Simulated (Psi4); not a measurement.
# BClF2 (chlorodifluoroborane) at wB97M-V/pcseg-3 (density fitting, sweep point 4)

What is the vertical singlet–triplet gap of BClF2 (chlorodifluoroborane) at wB97M-V/pcseg-3 (density fitting, sweep point 4)? The job is set up through a Python script.

The results are computed with Psi4 1.11.

### Step 1. The structure to begin with

BClF2: 4 atoms, total charge 0, spin state singlet. SMILES: `FB(F)Cl`. The coordinates come from a PBE0-D4/def2-TZVP relaxation.

Bond lengths: F1–B2 1.310 Å, B2–F3 1.310 Å, B2–Cl4 1.740 Å. Angles: F1–B2–F3 119.0°, F1–B2–Cl4 120.5°, F3–B2–Cl4 120.5°.

### Step 2. The energy at wB97M-V/pcseg-3 (density fitting, sweep point 4)

Input file calc.py:

```python
import psi4

psi4.set_memory(1600000000)
psi4.set_num_threads(1)
psi4.set_output_file('bclf2.out', False)

molecule = psi4.geometry("""
0 1
F     -0.173700    -1.254300    -0.546300
B     -0.067100    -0.041300    -0.062000
F     -1.011600     0.830100    -0.317700
Cl     1.307900     0.405300     0.905700
symmetry c1
""")

psi4.set_options({
    'basis': 'pcseg-3',
    'puream': True,
    'scf_type': 'df',
    'dft_radial_points': 99,
    'dft_spherical_points': 590,
})

energy_value, wavefunction = psi4.energy("wb97m-v", molecule=molecule, return_wfn=True)
print(f'total energy {energy_value:.8f} hartree = {energy_value * 27.211386:.5f} eV')
```

Run with:

```console
$ python calc.py
```

bclf2.out:

```text
[...]
  Running in c1 symmetry.
[...]
  Nuclear repulsion =  142.136300753478139
[...]
  Multiplicity = 1
[...]
  Nalpha       = 20
  Nbeta        = 20
[...]
    Number of basis functions: 244
[...]
   @DF-RKS iter   1:  -684.88447475783789   -5.28221e-01   2.08680e-03 ADIIS/DIIS
[...]
   @DF-RKS iter   7:  -684.95910531877712   -3.58796e-07   5.96196e-07 DIIS
[...]
    Orbital Energies [Eh]
    ---------------------
    Doubly Occupied:
       1A   -101.865191     2A    -24.942680     3A    -24.942622
       4A     -9.664492     5A     -7.365563     6A     -7.361408
       7A     -7.360087     8A     -7.062096     9A     -1.402339
      10A     -1.374110    11A     -0.988568    12A     -0.722861
      13A     -0.679652    14A     -0.643949    15A     -0.638209
      16A     -0.576088    17A     -0.564527    18A     -0.529100
      19A     -0.463632    20A     -0.450913
[...]
  @DF-RKS Final Energy:  -684.95910531877712
   => Energetics <=
    Nuclear Repulsion Energy =            142.1363007534781389
    One-Electron Energy =               -1229.8263624880055431
    Two-Electron Energy =                 442.7832361823267320
    DFT Exchange-Correlation Energy =     -40.2188809791370119
    Empirical Dispersion Energy =           0.0000000000000000
    VV10 Nonlocal Energy =                  0.1666012125606911
    Total Energy =                       -684.9591053187771195
[...]
 Multipole Moments:
 ------------------------------------------------------------------------------------
     Multipole            Electronic (a.u.)      Nuclear  (a.u.)        Total (a.u.)
 ------------------------------------------------------------------------------------
 L = 1.  Multiply by 2.5417464519 to convert [e a0] to [Debye]
 Dipole X            :         -0.9107692            0.9901965            0.0794273
 Dipole Y            :         -0.2955198            0.3216348            0.0261150
 Dipole Z            :         -0.6408080            0.6969061            0.0560981
 Magnitude           :                                                    0.1006861
[...]
```

The script printed:

```text
total energy -684.95910532 hartree = -18638.68661 eV
```

Run time: 66 s. Hardware: 1 thread of AMD EPYC 7R43 (Zen 3), shared host; peak memory 1.3 GiB.

### Step 3. The triplet at the same level

Input file job.py:

```python
import psi4

psi4.set_memory('1600 MB')
psi4.set_num_threads(1)
psi4.set_output_file('bclf2.out', False)

geom = psi4.geometry("""
0 3
F     -0.173700    -1.254300    -0.546300
B     -0.067100    -0.041300    -0.062000
F     -1.011600     0.830100    -0.317700
Cl     1.307900     0.405300     0.905700
symmetry c1
""")

psi4.set_options({
    'basis': 'pcseg-3',
    'reference': 'uks',
    'puream': True,
    'scf_type': 'df',
    'dft_radial_points': 99,
    'dft_spherical_points': 590,
    'maxiter': 150,
})

E, wfn = psi4.energy('WB97M-V', return_wfn=True)
print(f'total energy {E:.8f} hartree = {E * 27.211386:.5f} eV')
for k, v in sorted(psi4.core.scalar_variables().items()):
    print(f'{k:45s} {v:18.10f}')
```

Run with:

```console
$ python job.py
```

bclf2.out:

```text
[...]
  Running in c1 symmetry.
[...]
  Nuclear repulsion =  142.136300753478139
[...]
  Multiplicity = 3
[...]
  Nalpha       = 21
  Nbeta        = 19
[...]
    Number of basis functions: 244
[...]
   @DF-UKS iter   1:  -684.53493421500764   -1.78681e-01   2.34389e-03 ADIIS/DIIS
[...]
   @DF-UKS iter  10:  -684.65864512508426   -3.27150e-07   8.75155e-07 DIIS
[...]
   @S^2 Observed:                2.004029198E+00
[...]
    Orbital Energies [Eh]
    ---------------------
    Alpha Occupied:
       1A   -102.001021     2A    -24.894286     3A    -24.894282
       4A     -9.791692     5A     -7.506066     6A     -7.487387
       7A     -7.483692     8A     -6.959344     9A     -1.354879
      10A     -1.328302    11A     -1.088320    12A     -0.697179
      13A     -0.647472    14A     -0.645998    15A     -0.606300
      16A     -0.578889    17A     -0.544808    18A     -0.540809
      19A     -0.539730    20A     -0.516831    21A     -0.158645
    Alpha Virtual:
      22A      0.052688    23A      0.058278    24A      0.062263
      25A      0.069778    26A      0.132341    27A      0.165639
[...]
  @DF-UKS Final Energy:  -684.65864512508426
   => Energetics <=
    Nuclear Repulsion Energy =            142.1363007534781389
    One-Electron Energy =               -1228.9333661246782867
    Two-Electron Energy =                 442.1673819943767398
    DFT Exchange-Correlation Energy =     -40.1952019937054104
    Empirical Dispersion Energy =           0.0000000000000000
    VV10 Nonlocal Energy =                  0.1662402454446147
    Total Energy =                       -684.6586451250842629
[...]
 Multipole Moments:
 ------------------------------------------------------------------------------------
     Multipole            Electronic (a.u.)      Nuclear  (a.u.)        Total (a.u.)
 ------------------------------------------------------------------------------------
 L = 1.  Multiply by 2.5417464519 to convert [e a0] to [Debye]
 Dipole X            :          0.1989719            0.9901965            1.1891684
 Dipole Y            :          0.0649574            0.3216348            0.3865922
 Dipole Z            :          0.1398138            0.6969061            0.8367200
 Magnitude           :                                                    1.5045515
[...]
```

The script printed:

```text
total energy -684.65864513 hartree = -18630.51067 eV
CURRENT ENERGY                                   -684.6586451251
CURRENT REFERENCE ENERGY                         -684.6586451251
DD SOLVATION ENERGY                                 0.0000000000
DFT FUNCTIONAL TOTAL ENERGY                      -684.6586451251
DFT TOTAL ENERGY                                 -684.6586451251
DFT VV10 ENERGY                                     0.1662402454
DFT XC ENERGY                                     -40.1952019937
GRID ELECTRONS ALPHA                               21.0000001260
GRID ELECTRONS BETA                                19.0000001205
GRID ELECTRONS TOTAL                               40.0000002464
NUCLEAR REPULSION ENERGY                          142.1363007535
ONE-ELECTRON ENERGY                             -1228.9333661247
PCM POLARIZATION ENERGY                             0.0000000000
PE ENERGY                                           0.0000000000
SCF ITERATION ENERGY                             -684.6586451251
SCF ITERATIONS                                     10.0000000000
SCF TOTAL ENERGY                                 -684.6586451251
TWO-ELECTRON ENERGY                               442.1673819944
XC GRID RADIAL POINTS                              99.0000000000
XC GRID SPHERICAL POINTS                          590.0000000000
XC GRID TOTAL POINTS                           227448.0000000000
```

It took 2.2 min on 1 thread of AMD EPYC 7R43 (Zen 3), shared host; peak memory 1.3 GiB.

### Step 4. What came out

Level: wB97M-V/pcseg-3 (density fitting, sweep point 4).

| quantity | value |
| --- | --- |
| singlet: total energy | -684.95911 Eh |
| singlet: dipole moment | 0.26 D |
| singlet: HOMO energy | -12.27 eV |
| singlet: LUMO energy | 1.38 eV |
| singlet: HOMO–LUMO gap | 13.65 eV |
| triplet: total energy | -684.65865 Eh |
| triplet: dipole moment | 3.82 D |
| triplet: HOMO energy (highest over α and β) | -4.32 eV |
| triplet: ⟨S²⟩ | 2.004 |
| vertical energy of the triplet above the singlet | 8.176 eV |

**Reading.** At this shape the triplet lies 8.18 eV (189 kcal/mol) above the singlet.
